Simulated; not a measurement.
# LaCrGe3: the cost of one run

Computed with an electronic-structure code (DFT PBE, scalar-relativistic, plane waves, PAW, unless a step's input says otherwise).

These runs use a low cutoff (300 eV) and a coarse mesh on purpose, to show what cheap settings give: their numbers aren't properties of the material.

### Step 1. The starting structure

Symmetry: P6_3/mmc, No. 194, hexagonal system. Conventional cell: a = 6.200 Å, b = 6.200 Å, c = 5.766 Å, α = 90.00°, β = 90.00°, γ = 120.00°. La (site symmetry -6m2) has 12 Ge at 3.11 to 3.25 Å as nearest neighbours. Around Cr (site symmetry -3m) lie 6 Ge at 2.53 Å and 2 Cr at 2.88 Å. Ge (site symmetry mm2) has 2 Cr at 2.53 Å and 2 Ge at 2.60 Å as nearest neighbours.

Structure file:

```
La Cr Ge
1.0
     6.20040    0.00000    0.00000
    -3.10020    5.36970    0.00000
     0.00000    0.00000    5.76600
La Cr Ge
2 2 6
Direct
  0.33333 0.66667 0.75000
  0.66667 0.33333 0.25000
  0.00000 0.00000 0.00000
  0.00000 0.00000 0.50000
  0.19335 0.38670 0.25000
  0.80665 0.19335 0.75000
  0.61330 0.80665 0.25000
  0.80665 0.61330 0.75000
  0.19335 0.80665 0.25000
  0.38670 0.19335 0.75000
```

The moments start at Cr 2.00 μB.

### Step 2. Relaxing cell and atoms

Input file input.yaml:

```yaml
crystal:
  lattice:
    - [6.2004, 0.0, 0.0]
    - [-3.1002, 5.3697039136, 0.0]
    - [0.0, 0.0, 5.766]
  atoms:
    - { symbol: La, position: [0.3333333333, 0.6666666667, 0.75] }
    - { symbol: La, position: [0.6666666667, 0.3333333333, 0.25] }
    - { symbol: Cr, position: [0.0, 0.0, 0.0], spin: 2.0 }
    - { symbol: Cr, position: [0.0, 0.0, 0.5], spin: 2.0 }
    - { symbol: Ge, position: [0.19335, 0.3867, 0.25] }
    - { symbol: Ge, position: [0.80665, 0.19335, 0.75] }
    - { symbol: Ge, position: [0.6133, 0.80665, 0.25] }
    - { symbol: Ge, position: [0.80665, 0.6133, 0.75] }
    - { symbol: Ge, position: [0.19335, 0.80665, 0.25] }
    - { symbol: Ge, position: [0.3867, 0.19335, 0.75] }
basis:
  ecutwfc: 300
  ecutrho_ratio: 4
kpoints:
  mp_grid: { grid: [4, 4, 4] }
hamiltonian:
  xc: pbe
scf:
  occupations: { method: gaussian, width: 0.05 }
output:
  forces: true
  stress: true
  eigenvalues: true
  populations: true
magnetization:
  spin_polarized: true
relax:
  f_tol: 0.01
  max_steps: 60
  cell: { stress_tol: 0.04 }
```

On the command line:

```sh
$ dft run input.yaml --threads 2 --pin off --max-ram 5120MiB --backend cpu --events-out ev --progress --plain --runs-dir out
```

Q: Estimate wall time and peak memory on 2 threads of Arm Neoverse N1, shared host.

About 4.9 min, with a peak of 0.63 GiB.
